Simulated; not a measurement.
# C: what a guessed cell relaxes into, part 2 of 3

Where does this trial cell of C go when cell and atoms are let free?

DFT PBE, scalar-relativistic, plane waves, PAW. The steps go on from the part before.

## 4. A loose first relaxation

File input.yaml:

```yaml
crystal:
  lattice:
    - [0.0, 2.06849498, 2.06849498]
    - [2.06849498, 0.0, 2.06849498]
    - [2.06849498, 2.06849498, 0.0]
  atoms:
    - { symbol: C, position: [0.0, 0.0, 0.0] }
    - { symbol: C, position: [0.75, 0.75, 0.75] }
    - { symbol: C, position: [0.25, 0.25, 0.25] }
basis:
  ecutwfc: 420
kpoints:
  mp_grid: { grid: [8, 8, 8] }
hamiltonian:
  xc: pbe
scf:
  occupations: { method: gaussian, width: 0.1 }
  lower_state_search: "off"
output:
  forces: true
  stress: true
  eigenvalues: true
relax:
  adjacent_minimum: "off"
  f_tol: 0.04
  max_steps: 70
  cell: { stress_tol: 0.4 }
```

Started as:

```bash
dft run input.yaml --threads 1 --pin off --max-ram 2560MiB --backend cpu --events-out ev --progress --plain --runs-dir out
```

What it wrote:

```text
Warning: RAYON_NUM_THREADS=1 ignored (pool sized by the plan → 1); use --threads N
Engine: dft, aarch64-unknown-linux-gnu
Pseudopotentials: kind: paw
Pseudopotential: C, paw, valence charge 4, recommended cutoff 420 eV (normal), C.paw
Functional definition: PBE
  parameter kappa = 0.804
  parameter beta = 0.06672455060314922
  exchange = pbe_x(kappa = kappa, mu = beta*pi^2/3)
  correlation = pbe_c(beta = beta)
Crystal: 3 atoms, lattice volume = 17.701 Å³
Basis set: ecut = 420 eV, 331 PW (Γ), exchange–correlation on 40×40×40 points (8 copies of the dense FFT grid, shifted against one another)
Bands: 10, of which v1, the nominal top of the filled ones, is band 6 counted from 1 (5 counted from 0)
Symmetry: 48 space group operations
Space group: Fm-3m (ITA 225), of the structure as read, at distance tolerance 2.6e-5 Å
k-points: 29 of 512
Non-local potential: C, projectors of the file, l = 0: 2, l = 1: 2, l = 2: 1
PAW form: soft (Blöchl's): semilocal exchange-correlation on the pseudo side does not see the compensation charge
PAW one-centre angular grid: C, 110 points (default); XC on 64 Gauss nodes
Initial density: superposition of atomic densities (neutral atoms: chi_scale 0, normalization atom), corrected by the library's trained network
Initial wavefunctions: pseudopotential atomic-orbital guess
Functional: x = pbe(κ = 0.804, μ = 0.2195149727645171), c = pbe(β = 0.06672455060314922)
SCF iter   1: F=—  HF=-740.939317 eV  |F-HF|=—  |Δ(HF+E_count)|=         —  Δρ=4.93e-3  dr2=2.43e-3  ethr=1.77e-3  ⟨swp⟩=5.0  Hψ=1712  notcnv=0
preconditioner: auto → none  [metal: Δε(μ)=0.030 eV  Ē_g=13.399 eV  σ=0.100 eV  W_gap=0.17  n_scr=0 (ndim 8)  ℏωp=30.6 eV  f_vac=0.000  D(μ)=0.83/eV (n_scr^D=8)]
SCF iter   2: F=—  HF=-740.939947 eV  |F-HF|=—  |Δ(HF+E_count)|=   6.30e-4  Δρ=2.46e-3  dr2=5.92e-4  ethr=2.02e-5  ⟨swp⟩=1.4  Hψ=555  notcnv=0
SCF iter   3: F=—  HF=-740.940394 eV  |F-HF|=—  |Δ(HF+E_count)|=   4.47e-4  Δρ=3.18e-4  dr2=1.48e-5  ethr=4.93e-6  ⟨swp⟩=2.4  Hψ=474  notcnv=0
SCF iter   4: F=—  HF=-740.940387 eV  |F-HF|=—  |Δ(HF+E_count)|=   6.67e-6  Δρ=6.28e-5  dr2=3.80e-7  ethr=1.24e-7  ⟨swp⟩=2.2  Hψ=424  notcnv=0
iter 5 did not close the SCF: its close was put off for the readings that it lacked (scf_convergence_deferred on its scf_iter line)
SCF iter   5: F=-740.940388 eV  HF=-740.940388 eV  |F-HF|=2.40e-8  |Δ(HF+E_count)|=   1.67e-7  Δρ=1.41e-5  dr2=3.69e-8  ethr=3.16e-9  ⟨swp⟩=2.0  Hψ=460  notcnv=0
SCF iter   6: F=-740.940388 eV  HF=-740.940388 eV  |F-HF|=5.90e-10  |Δ(HF+E_count)|=   1.12e-8  Δρ=2.34e-6  dr2=1.03e-9  ethr=3.08e-10  ⟨swp⟩=2.1  Hψ=972  notcnv=0
SCF 1 converged in 6 iterations: F = -740.940388 eV  dr2 = 1.03e-9
relax step   1: F+E_penalty+E_count = -740.94038752 eV  Δ(F+E_penalty+E_count) = +0.000e0 eV  max|allowed force component| = 1.079e-17 eV/Å  Δτ_max = 0.0000 Å  P = +33.090 GPa  Ω = 17.701 Å³  (6 SCF iters, dr2 threshold 1.00e-7 eV, accepted)
Crystal: 3 atoms, lattice volume = 18.622 Å³
Basis set: ecut = 420 eV, 339 PW (Γ), exchange–correlation on 40×40×40 points (8 copies of the dense FFT grid, shifted against one another)
Initial density: handed on by an earlier stage of this run
Initial wavefunctions: those handed on with the density
iter 1 solved again at ethr=4.65e-5 eV; its pass at ethr=3.10e-3 eV (dr2=5.57e-3 eV) is discarded
SCF iter   1: F=—  HF=-741.088111 eV  |F-HF|=—  |Δ(HF+E_count)|=         —  Δρ=5.64e-3  dr2=5.52e-3  ethr=4.65e-5  ⟨swp⟩=1.0  Hψ=2207  notcnv=0
preconditioner: auto → none  [metal: Δε(μ)=0.081 eV  Ē_g=12.887 eV  σ=0.100 eV  W_gap=0.43  n_scr=0 (ndim 8)  ℏωp=29.8 eV  f_vac=0.000  D(μ)=1.12/eV (n_scr^D=14)]
SCF iter   2: F=—  HF=-741.087414 eV  |F-HF|=—  |Δ(HF+E_count)|=   6.97e-4  Δρ=2.53e-3  dr2=1.10e-3  ethr=4.60e-5  ⟨swp⟩=1.0  Hψ=290  notcnv=0
SCF iter   3: F=—  HF=-741.087375 eV  |F-HF|=—  |Δ(HF+E_count)|=   3.93e-5  Δρ=2.06e-4  dr2=5.30e-6  ethr=9.18e-6  ⟨swp⟩=2.1  Hψ=472  notcnv=0
SCF iter   4: F=—  HF=-741.087364 eV  |F-HF|=—  |Δ(HF+E_count)|=   1.10e-5  Δρ=4.73e-5  dr2=2.15e-7  ethr=4.41e-8  ⟨swp⟩=2.3  Hψ=450  notcnv=0
iter 5 did not close the SCF: its close was put off for the readings that it lacked (scf_convergence_deferred on its scf_iter line)
SCF iter   5: F=-741.087364 eV  HF=-741.087364 eV  |F-HF|=4.59e-10  |Δ(HF+E_count)|=   2.71e-7  Δρ=4.53e-6  dr2=2.40e-9  ethr=1.79e-9  ⟨swp⟩=2.3  Hψ=452  notcnv=0
SCF iter   6: F=-741.087364 eV  HF=-741.087364 eV  |F-HF|=8.19e-12  |Δ(HF+E_count)|=   1.63e-9  Δρ=4.57e-7  dr2=3.50e-11  ethr=2.00e-11  ⟨swp⟩=1.1  Hψ=877  notcnv=0
SCF 2 converged in 6 iterations: F = -741.087364 eV  dr2 = 3.50e-11
relax step   2: F+E_penalty+E_count = -741.08736412 eV  Δ(F+E_penalty+E_count) = -1.470e-1 eV  max|allowed force component| = 1.172e-16 eV/Å  Δτ_max = 0.0000 Å  P = +20.048 GPa  Ω = 18.622 Å³  energy of the carried Pulay correction = -4.246e-3 eV  (6 SCF iters, dr2 threshold 3.00e-7 eV, accepted)
Crystal: 3 atoms, lattice volume = 20.239 Å³
Basis set: ecut = 420 eV, 411 PW (Γ), exchange–correlation on 40×40×40 points (8 copies of the dense FFT grid, shifted against one another)
iter 1 solved again at ethr=1.25e-4 eV; its pass at ethr=3.10e-3 eV (dr2=1.50e-2 eV) is discarded
SCF iter   1: F=—  HF=-741.180190 eV  |F-HF|=—  |Δ(HF+E_count)|=         —  Δρ=8.85e-3  dr2=1.48e-2  ethr=1.25e-4  ⟨swp⟩=1.0  Hψ=2219  notcnv=0
preconditioner: auto → none  [metal: Δε(μ)=0.077 eV  Ē_g=12.069 eV  σ=0.100 eV  W_gap=0.37  n_scr=0 (ndim 8)  ℏωp=28.6 eV  f_vac=0.000  D(μ)=0.90/eV (n_scr^D=8)]
SCF iter   2: F=—  HF=-741.178136 eV  |F-HF|=—  |Δ(HF+E_count)|=   2.05e-3  Δρ=3.89e-3  dr2=2.97e-3  ethr=1.23e-4  ⟨swp⟩=1.0  Hψ=290  notcnv=0
SCF iter   3: F=—  HF=-741.177953 eV  |F-HF|=—  |Δ(HF+E_count)|=   1.83e-4  Δρ=2.98e-4  dr2=9.67e-6  ethr=2.48e-5  ⟨swp⟩=2.3  Hψ=472  notcnv=0
SCF iter   4: F=—  HF=-741.177939 eV  |F-HF|=—  |Δ(HF+E_count)|=   1.40e-5  Δρ=4.54e-5  dr2=3.34e-7  ethr=8.06e-8  ⟨swp⟩=2.3  Hψ=453  notcnv=0
iter 5 did not close the SCF: its close was put off for the readings that it lacked (scf_convergence_deferred on its scf_iter line)
SCF iter   5: F=-741.177939 eV  HF=-741.177939 eV  |F-HF|=5.89e-9  |Δ(HF+E_count)|=   7.78e-8  Δρ=7.61e-6  dr2=5.87e-9  ethr=2.78e-9  ⟨swp⟩=2.1  Hψ=422  notcnv=0
SCF iter   6: F=-741.177939 eV  HF=-741.177939 eV  |F-HF|=9.29e-10  |Δ(HF+E_count)|=   7.31e-9  Δρ=2.09e-6  dr2=3.37e-10  ethr=4.89e-11  ⟨swp⟩=1.3  Hψ=891  notcnv=0
SCF 3 converged in 6 iterations: F = -741.177939 eV  dr2 = 3.37e-10
relax step   3: F+E_penalty+E_count = -741.17793920 eV  Δ(F+E_penalty+E_count) = -9.058e-2 eV  max|allowed force component| = 2.467e-17 eV/Å  Δτ_max = 0.0000 Å  P = -0.132 GPa  Ω = 20.239 Å³  energy of the carried Pulay correction = -1.120e-2 eV  (6 SCF iters, dr2 threshold 3.00e-7 eV, accepted)
Basis set: ecut = 420 eV, 411 PW (Γ), exchange–correlation on 48×48×48 points (8 copies of the dense FFT grid, shifted against one another)
Initial wavefunctions: pseudopotential atomic-orbital guess (no wavefunctions were taken with the density)
iter 1 solved again at ethr=2.70e-7 eV; its pass at ethr=3.10e-3 eV (dr2=3.24e-5 eV) is discarded
SCF iter   1: F=—  HF=-741.197764 eV  |F-HF|=—  |Δ(HF+E_count)|=         —  Δρ=1.01e-3  dr2=3.30e-5  ethr=2.70e-7  ⟨swp⟩=2.3  Hψ=2362  notcnv=0
preconditioner: auto → none  [metal: Δε(μ)=0.073 eV  Ē_g=12.049 eV  σ=0.100 eV  W_gap=0.35  n_scr=0 (ndim 8)  ℏωp=28.6 eV  f_vac=0.000  D(μ)=0.93/eV (n_scr^D=8)]
SCF iter   2: F=—  HF=-741.197808 eV  |F-HF|=—  |Δ(HF+E_count)|=   4.40e-5  Δρ=5.03e-4  dr2=7.05e-6  ethr=2.70e-7  ⟨swp⟩=2.0  Hψ=472  notcnv=0
SCF iter   3: F=—  HF=-741.197826 eV  |F-HF|=—  |Δ(HF+E_count)|=   1.83e-5  Δρ=3.67e-5  dr2=5.23e-8  ethr=5.87e-8  ⟨swp⟩=2.0  Hψ=472  notcnv=0
SCF iter   4: F=—  HF=-741.197827 eV  |F-HF|=—  |Δ(HF+E_count)|=   4.51e-7  Δρ=1.81e-6  dr2=5.81e-10  ethr=4.36e-10  ⟨swp⟩=2.7  Hψ=479  notcnv=0
iter 5 did not close the SCF: its close was put off for the readings that it lacked (scf_convergence_deferred on its scf_iter line)
SCF iter   5: F=-741.197827 eV  HF=-741.197827 eV  |F-HF|=6.37e-12  |Δ(HF+E_count)|=  1.33e-10  Δρ=2.84e-7  dr2=5.25e-12  ethr=4.84e-12  ⟨swp⟩=2.2  Hψ=433  notcnv=0
SCF iter   6: F=-741.197827 eV  HF=-741.197827 eV  |F-HF|=1.14e-13  |Δ(HF+E_count)|=  8.07e-12  Δρ=4.70e-8  dr2=9.39e-14  ethr=1.00e-12  ⟨swp⟩=1.9  Hψ=827  notcnv=0
SCF 4 converged in 6 iterations: F = -741.197827 eV  dr2 = 9.39e-14
relax step   4: F+E_penalty+E_count = -741.19782682 eV  Δ(F+E_penalty+E_count) = -1.989e-2 eV  max|allowed force component| = 2.467e-17 eV/Å  Δτ_max = 0.0000 Å  P = +1.015 GPa  Ω = 20.239 Å³  stress off target by 1.01e0 GPa  SCF on the basis re-selected at this cell (its energy is not comparable with the rows above)  (6 SCF iters)
basis re-selected at this cell: Δ(F+E_penalty+E_count) = -1.989e-2 eV, ΔP = +1.146 GPa vs the last step (what re-selecting the basis moved, of the pressure what is left beyond the Pulay correction that the steps carried, after the strain that the cell walked since its last selection, with what the two solves' SCF thresholds leave and, on support functions, any second-order correction that the steps lacked; it is no measure of the basis error at this ecutwfc). The dense FFT grid was sized anew with the basis: this SCF ran on 24×24×24 points, the steps before it on 20×20×20, so part of this shift can come from that change (see relax.cell in the input reference). This SCF's stress stands 1.01e0 GPa from its target on what of the cell is left free (relax.cell.stress_tol is 4.00e-1 GPa) and its largest allowed force component is 2.47e-17 eV/Å (relax.f_tol is 4.00e-2 eV/Å): not within both, so this SCF does not close the relaxation
Crystal: 3 atoms, lattice volume = 20.327 Å³
iter 1 solved again at ethr=3.27e-7 eV; its pass at ethr=3.10e-3 eV (dr2=3.92e-5 eV) is discarded
SCF iter   1: F=—  HF=-741.197799 eV  |F-HF|=—  |Δ(HF+E_count)|=         —  Δρ=4.41e-4  dr2=3.64e-5  ethr=3.27e-7  ⟨swp⟩=1.1  Hψ=1941  notcnv=0
preconditioner: auto → none  [metal: Δε(μ)=0.152 eV  Ē_g=12.036 eV  σ=0.100 eV  W_gap=0.49  n_scr=0 (ndim 8)  ℏωp=28.5 eV  f_vac=0.000  D(μ)=0.95/eV (n_scr^D=14)]
SCF iter   2: F=—  HF=-741.197792 eV  |F-HF|=—  |Δ(HF+E_count)|=   6.93e-6  Δρ=1.89e-4  dr2=7.06e-6  ethr=3.03e-7  ⟨swp⟩=1.0  Hψ=290  notcnv=0
iter 3 did not close the SCF: its close was put off for the readings that it lacked (scf_convergence_deferred on its scf_iter line)
SCF iter   3: F=-741.197791 eV  HF=-741.197791 eV  |F-HF|=3.55e-9  |Δ(HF+E_count)|=   7.07e-7  Δρ=1.68e-5  dr2=4.65e-8  ethr=5.88e-8  ⟨swp⟩=2.0  Hψ=472  notcnv=0
iter 4 did not close the SCF: its close was put off for the readings that it lacked (scf_convergence_deferred on its scf_iter line)
SCF iter   4: F=-741.197791 eV  HF=-741.197791 eV  |F-HF|=5.80e-10  |Δ(HF+E_count)|=   1.48e-8  Δρ=3.41e-6  dr2=1.61e-9  ethr=3.87e-10  ⟨swp⟩=2.3  Hψ=442  notcnv=0
iter 5 did not close the SCF: its close was put off for the readings that it lacked (scf_convergence_deferred on its scf_iter line)
SCF iter   5: F=-741.197791 eV  HF=-741.197791 eV  |F-HF|=8.64e-12  |Δ(HF+E_count)|=   1.27e-9  Δρ=6.42e-7  dr2=5.03e-11  ethr=1.34e-11  ⟨swp⟩=2.4  Hψ=467  notcnv=0
SCF iter   6: F=-741.197791 eV  HF=-741.197791 eV  |F-HF|=1.14e-13  |Δ(HF+E_count)|=  1.17e-11  Δρ=6.03e-8  dr2=7.09e-13  ethr=1.00e-12  ⟨swp⟩=1.0  Hψ=852  notcnv=0
SCF 5 converged in 6 iterations: F = -741.197791 eV  dr2 = 7.09e-13
relax step   5: F+E_penalty+E_count = -741.19779106 eV  Δ(F+E_penalty+E_count) = +3.576e-5 eV  max|allowed force component| = 7.710e-17 eV/Å  Δτ_max = 0.0000 Å  P = +0.126 GPa  Ω = 20.327 Å³  energy of the carried Pulay correction = -3.495e-4 eV  (6 SCF iters, dr2 threshold 3.00e-7 eV, accepted)
iter 1 solved again at ethr=5.01e-8 eV; its pass at ethr=3.10e-3 eV (dr2=6.01e-6 eV) is discarded
SCF iter   1: F=—  HF=-741.197987 eV  |F-HF|=—  |Δ(HF+E_count)|=         —  Δρ=1.42e-5  dr2=5.97e-9  ethr=5.01e-8  ⟨swp⟩=2.8  Hψ=2502  notcnv=0
preconditioner: auto → none  [metal: Δε(μ)=0.150 eV  Ē_g=12.035 eV  σ=0.100 eV  W_gap=0.48  n_scr=0 (ndim 8)  ℏωp=28.5 eV  f_vac=0.000  D(μ)=0.95/eV (n_scr^D=14)]
SCF iter   2: F=—  HF=-741.197986 eV  |F-HF|=—  |Δ(HF+E_count)|=   1.06e-6  Δρ=7.10e-6  dr2=1.27e-9  ethr=4.97e-11  ⟨swp⟩=2.2  Hψ=468  notcnv=0
iter 3 did not close the SCF: its close was put off for the readings that it lacked (scf_convergence_deferred on its scf_iter line)
SCF iter   3: F=-741.197986 eV  HF=-741.197986 eV  |F-HF|=2.73e-11  |Δ(HF+E_count)|=   4.94e-9  Δρ=6.74e-7  dr2=2.75e-11  ethr=1.06e-11  ⟨swp⟩=2.0  Hψ=472  notcnv=0
iter 4 did not close the SCF: its close was put off for the readings that it lacked (scf_convergence_deferred on its scf_iter line)
SCF iter   4: F=-741.197986 eV  HF=-741.197986 eV  |F-HF|=5.68e-13  |Δ(HF+E_count)|=  3.68e-11  Δρ=9.85e-8  dr2=5.83e-13  ethr=1.00e-12  ⟨swp⟩=1.0  Hψ=295  notcnv=0
iter 5 did not close the SCF: its close was put off for the readings that it lacked (scf_convergence_deferred on its scf_iter line)
SCF iter   5: F=-741.197986 eV  HF=-741.197986 eV  |F-HF|=0.00e0  |Δ(HF+E_count)|=  4.55e-13  Δρ=2.28e-8  dr2=9.32e-14  ethr=1.00e-12  ⟨swp⟩=1.0  Hψ=290  notcnv=0
iter 6 did not close the SCF: its close was put off for the readings that it lacked (scf_convergence_deferred on its scf_iter line)
SCF iter   6: F=-741.197986 eV  HF=-741.197986 eV  |F-HF|=2.27e-13  |Δ(HF+E_count)|=    0.00e0  Δρ=9.72e-9  dr2=1.99e-14  ethr=1.00e-12  ⟨swp⟩=1.0  Hψ=290  notcnv=0
SCF iter   7: F=-741.197986 eV  HF=-741.197986 eV  |F-HF|=0.00e0  |Δ(HF+E_count)|=  2.27e-13  Δρ=8.38e-10  dr2=4.61e-17  ethr=1.00e-12  ⟨swp⟩=1.2  Hψ=705  notcnv=0
SCF 6 converged in 7 iterations: F = -741.197986 eV  dr2 = 4.61e-17
relax step   6: F+E_penalty+E_count = -741.19798580 eV  Δ(F+E_penalty+E_count) = -1.947e-4 eV  max|allowed force component| = 5.243e-17 eV/Å  Δτ_max = 0.0000 Å  P = +0.136 GPa  Ω = 20.327 Å³  stress off target by 1.36e-1 GPa  SCF on the basis re-selected at this cell (its energy is not comparable with the rows above)  (7 SCF iters)
basis re-selected at this cell: Δ(F+E_penalty+E_count) = -1.947e-4 eV, ΔP = +0.010 GPa vs the last step (what re-selecting the basis moved, of the pressure what is left beyond the Pulay correction that the steps carried, after the strain that the cell walked since its last selection, with what the two solves' SCF thresholds leave and, on support functions, any second-order correction that the steps lacked; it is no measure of the basis error at this ecutwfc). This SCF's stress stands 1.36e-1 GPa from its target on what of the cell is left free (relax.cell.stress_tol is 4.00e-1 GPa) and its largest allowed force component is 5.24e-17 eV/Å (relax.f_tol is 4.00e-2 eV/Å): within both
SCF converged after 7 iterations
Free energy (F): -741.197986 eV
Harris-Foulkes:  -741.197986 eV  (|F-HF|=0.00e0)
Internal energy: -741.193230 eV  (E = F + TS)
E sigma→0 (E₀):  -741.195608 eV
Entropy (-TS):   -0.004756 eV (-1.585 meV/atom)
Fermi energy:    12.144799 eV
--- Per-component energies (eV) ---
  E_band       = 43.081423
  E_kinetic    = 247.023234
  E_local      = -158.240273  (includes V_loc(G=0)·N_el)
  E_nonlocal   = 83.071395
  E_hartree    = 29.959803
  E_xc         = -140.878489
  E_vxc        = -174.459435  (∫ρ·V_xc dr)
  E_paw        = -293.137304  (= ΣΔE_a)
  E_vpaw       = -14.233116  (= ΣTr[D̂ρ^β])
  E_aug_tail   = 0.000011  (compensation charges beyond the density's cutoff)
  E_ewald      = -508.991607
  E_smearing   = -0.004756  (= −TS)
  E_closure    = 0.000000  (closes the sum)
  Σ components = -741.197986   (vs F -741.197986, Δ=0.00e0)
--- Forces (eV/Å), atoms counted from 1 ---
  atom   1  C     -0.00000000    -0.00000000    -0.00000000
  atom   2  C      0.00000000    -0.00000000     0.00000000
  atom   3  C     -0.00000000     0.00000000    -0.00000000
  max |Σ_I F_I| component: 9.25e-18 eV/Å
--- Stress (GPa, compression-positive) ---
        0.135752      -0.000000      -0.000000
       -0.000000       0.135752       0.000000
       -0.000000       0.000000       0.135752
  P = ⅓ Tr σ = 0.1358 GPa (1.358 kbar)
--- Band table (eV; the first three rows and the last of 29) ---
  k-point 0: bands = ["-8.7123", "8.8259", "8.8259", "8.8259", "9.0315", "9.0315", "9.0315", "9.3032", "12.9466", "17.1559"]
  k-point 1: bands = ["-8.4123", "5.4850", "7.7763", "7.7763", "8.9339", "10.0790", "10.0790", "11.5256", "14.0988", "17.0029"]
  k-point 2: bands = ["-7.5211", "2.0369", "6.9184", "6.9184", "8.5108", "10.6476", "10.6476", "12.6459", "15.8079", "17.2902"]
  k-point 28: bands = ["-2.1079", "-1.0354", "-1.0354", "1.9675", "10.6576", "10.6576", "14.3944", "15.9222", "17.2948", "17.6832"]
--- Relaxed structure (4 steps of the walk, 4 accepted, 2 SCFs on fresh bases) ---
  F+E_penalty+E_count = -741.19798580 eV   max|allowed force component| = 5.243e-17 eV/Å   (the final SCF, on the basis selected at the relaxed cell)
  cell:  # Å, volume = 20.3274 Å³
    - [-1.1209818472370299e-33, 2.1661266749127708, 2.1661266749127708]
    - [2.166126674912771, -2.11457939365167e-33, 2.1661266749127708]
    - [2.166126674912771, 2.1661266749127708, -9.9359754641464e-34]
  atoms:
    - { symbol: C, position: [-8.089547409030668e-34, 7.3896225357945245e-34, 5.435328836620165e-34] }
    - { symbol: C, position: [0.75, 0.7499999999999998, 0.7499999999999997] }
    - { symbol: C, position: [0.24999999999999997, 0.24999999999999997, 0.24999999999999997] }
```

Run time: 2.6 s. Hardware: 1 thread of Arm Neoverse V2, shared host; peak memory 0.26 GiB.

Step by step:

| step | E - E(step 1) (eV/cell) | largest force component (eV/Å) | pressure (GPa) | volume (Å³) |
| --- | --- | --- | --- | --- |
| 1 | 0.0000 | 0.0000 | 33.09 | 17.70 |
| 2 | -0.1470 | 0.0000 | 20.05 | 18.62 |
| 3 | -0.2376 | 0.0000 | -0.13 | 20.24 |
| 4 | -0.2574 | 0.0000 | 1.01 | 20.24 |
| 5 | -0.2574 | 0.0000 | 0.13 | 20.33 |
| 6 | -0.2576 | 0.0000 | 0.14 | 20.33 |

Step 1 is the start. Steps 4, 6 each repeat the geometry before them on a plane-wave basis chosen anew, so the energy can jump there without any move.

Lengths and angles in the start's conventional setting:

|  | before | after | change |
| --- | --- | --- | --- |
| a (Å) | 4.137 | 4.332 | +4.7 % |
| b (Å) | 4.137 | 4.332 | +4.7 % |
| c (Å) | 4.137 | 4.332 | +4.7 % |
| volume (Å³/atom) | 5.90 | 6.78 | +14.8 % |
| shortest distance (Å) | 1.791 | 1.876 | +4.7 % |
| space group (0.01 Å) | Fm-3m | Fm-3m | same |

The run keeps the 48 symmetry operations of the start, so it could not have lowered the symmetry.

## 5. Spin check on a coarse mesh

File input.yaml:

```yaml
crystal:
  lattice:
    - [0.0, 2.1661266749, 2.1661266749]
    - [2.1661266749, 0.0, 2.1661266749]
    - [2.1661266749, 2.1661266749, 0.0]
  atoms:
    - { symbol: C, position: [0.0, 0.0, 0.0], spin: 1.0 }
    - { symbol: C, position: [0.75, 0.75, 0.75], spin: 1.0 }
    - { symbol: C, position: [0.25, 0.25, 0.25], spin: 1.0 }
basis:
  ecutwfc: 420
kpoints:
  mp_grid: { grid: [6, 6, 6] }
hamiltonian:
  xc: pbe
scf:
  occupations: { method: gaussian, width: 0.1 }
  lower_state_search: "off"
output:
  forces: true
  stress: true
  eigenvalues: true
  populations: true
magnetization:
  spin_polarized: true
```

Started as:

```bash
dft run input.yaml --threads 1 --pin off --max-ram 2560MiB --backend cpu --events-out ev --progress --plain --runs-dir out
```

What it wrote (excerpt; [...] marks lines left out):

```text
[...]
SCF converged after 18 iterations
Magnetization: 0.0000 μB (6.0000 up, 6.0000 down)
Absolute magnetization: 0.0000 μB (∫|ρ↑−ρ↓|, with the PAW one-centre terms)
Spin contamination: 0.0000 ħ² per cell (⟨S²⟩ above its minimum at these occupations)
Per-site moments (μB) at R_I (Å): [(5.1104593745535066e-8, 0.7738173004148878), (9.670043512510452e-8, 0.7738173004148878), (9.670043512632626e-8, 0.7738173004148878)]
[...]
       -0.000000       0.000000       5.420131
  P = ⅓ Tr σ = 5.4201 GPa (54.201 kbar)
--- Band table (eV; the first three rows and the last of 32) ---
  k-point 0 ↑: bands = ["-8.6846", "8.8614", "8.8614", "8.8614", "9.0669", "9.0669", "9.0669", "9.3467", "12.9863", "17.1913", "17.1913", "17.1913"]
[...]
--- Löwdin populations: 3 sites ---
  site symbol       q [e]    m [muB]
     0      C      3.8842     0.0000
     1      C      4.0204     0.0000
     2      C      4.0204     0.0000
  spilling = 0.006241 (of n_electrons = 12.000000)
```

Wall time 1.2 s (1 thread of Arm Neoverse V2, shared host); peak memory 0.23 GiB.

Per atom:

| atom | Löwdin electrons |
| --- | --- |
| C1 | 3.88 |
| C2 | 4.02 |
| C3 | 4.02 |

The same cell is solved with trial moments on C. The largest site moment that stays is 0.00 μB and the cell's total 0.00 μB. The workflow keeps spin only above 0.25 μB on a site, so the next run goes without spin.

(Part 2 of 3 ends here.)
